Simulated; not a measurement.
**Cu2H3: what a guessed cell relaxes into**

Aim: relax a trial structure of Cu2H3 and see where it ends.

Program: an electronic-structure code. Level of theory: DFT PBE, scalar-relativistic, plane waves, PAW. These are calculated values, not measurements.

### 1 Starting point

The structure is hexagonal, space group P6/mmm (No. 191). Conventional cell: a = 3.511 Å, b = 3.511 Å, c = 3.953 Å, α = 90.00°, β = 90.00°, γ = 120.00°. Around Cu (site symmetry -6m2) lie 3 Cu at 2.03 Å and 9 H at 2.03 to 2.28 Å. H (site symmetry 6mm) is surrounded by 1 H at 1.03 Å. H (site symmetry 6/mmm) is surrounded by 2 H at 1.03 Å.

Coordinates:

```
Cu H
1.0
     3.51132    0.00000    0.00000
    -1.75566    3.04089    0.00000
     0.00000    0.00000    3.95344
Cu H
2 3
Direct
  0.33333 0.66667 0.00000
  0.66667 0.33333 0.00000
  0.00000 0.00000 0.73871
  0.00000 0.00000 0.26129
  0.00000 0.00000 0.00000
```

A structure generator made this guess: random cell by space group and Wyckoff sites (P6/mmm, No. 191). Lengths come from tabulated atomic sizes and are only a guess.

### 2 The guess as it stands, on a coarse mesh

input.yaml

```yaml
crystal:
  lattice:
    - [3.51131571, 0.0, 0.0]
    - [-1.75565786, 3.04088861, 0.0]
    - [0.0, 0.0, 3.95344034]
  atoms:
    - { symbol: Cu, position: [0.33333333, 0.66666667, 0.0] }
    - { symbol: Cu, position: [0.66666667, 0.33333333, 0.0] }
    - { symbol: H, position: [0.0, 0.0, 0.73870839] }
    - { symbol: H, position: [0.0, 0.0, 0.26129161] }
    - { symbol: H, position: [0.0, 0.0, 0.0] }
basis:
  ecutwfc: 420
kpoints:
  mp_grid: { grid: [6, 6, 4] }
hamiltonian:
  xc: pbe
scf:
  occupations: { method: gaussian, width: 0.1 }
  lower_state_search: "off"
output:
  forces: true
  stress: true
  eigenvalues: true
```

Command:

```
> dft run input.yaml --threads 1 --pin off --max-ram 2560MiB --backend cpu --events-out ev --progress --plain --runs-dir out
```

Output (excerpt; [...] marks lines left out):

```text
Warning: RAYON_NUM_THREADS=1 ignored (pool sized by the plan → 1); use --threads N
[...]
Pseudopotentials: kind: paw
Pseudopotential: Cu, paw, valence charge 19, recommended cutoff 420 eV (normal), Cu.paw
Pseudopotential: H, paw, valence charge 1, recommended cutoff 420 eV (normal), H.paw
Functional definition: PBE
[...]
Crystal: 5 atoms, lattice volume = 42.213 Å³
Basis set: ecut = 420 eV, 823 PW (Γ), exchange–correlation on 48×48×54 points (8 copies of the dense FFT grid, shifted against one another)
Bands: 26, of which v1, the nominal top of the filled ones, is band 21 counted from 1 (20 counted from 0)
Symmetry: 24 space group operations
Space group: P6/mmm (ITA 191), of the structure as read, at distance tolerance 3.5e-5 Å
[...]
SCF converged after 7 iterations
Free energy (F): -13291.113877 eV
[...]
E sigma→0 (E₀):  -13291.112333 eV
Entropy (-TS):   -0.003088 eV (-0.618 meV/atom)
Fermi energy:    9.329294 eV
[...]
--- Forces (eV/Å), atoms counted from 1 ---
  atom   1  Cu     0.00000000     0.00000000     0.00000000
  atom   2  Cu    -0.00000000    -0.00000000     0.00000000
  atom   3  H      0.00000000    -0.00000000    -1.37642569
  atom   4  H      0.00000000    -0.00000000     1.37642569
  atom   5  H      0.00000000    -0.00000000     0.00000000
[...]
--- Stress (GPa, compression-positive) ---
       47.950843       0.000000       0.000000
        0.000000      47.950843       0.000000
        0.000000       0.000000       7.650457
  P = ⅓ Tr σ = 34.5174 GPa (345.174 kbar)
--- Band table (eV; the first three rows and the last of 21) ---
[... band rows left out ...]
[...]
```

It took 2.8 s on 1 thread of Arm Neoverse N1, shared host; peak memory 0.29 GiB.

The probe gives pressure 34.5 GPa, largest force 1.38 eV/Å, gap on this mesh none (metal). A guess like this is first relaxed loosely on the coarse mesh.

(Continued in part 2 of 4.)
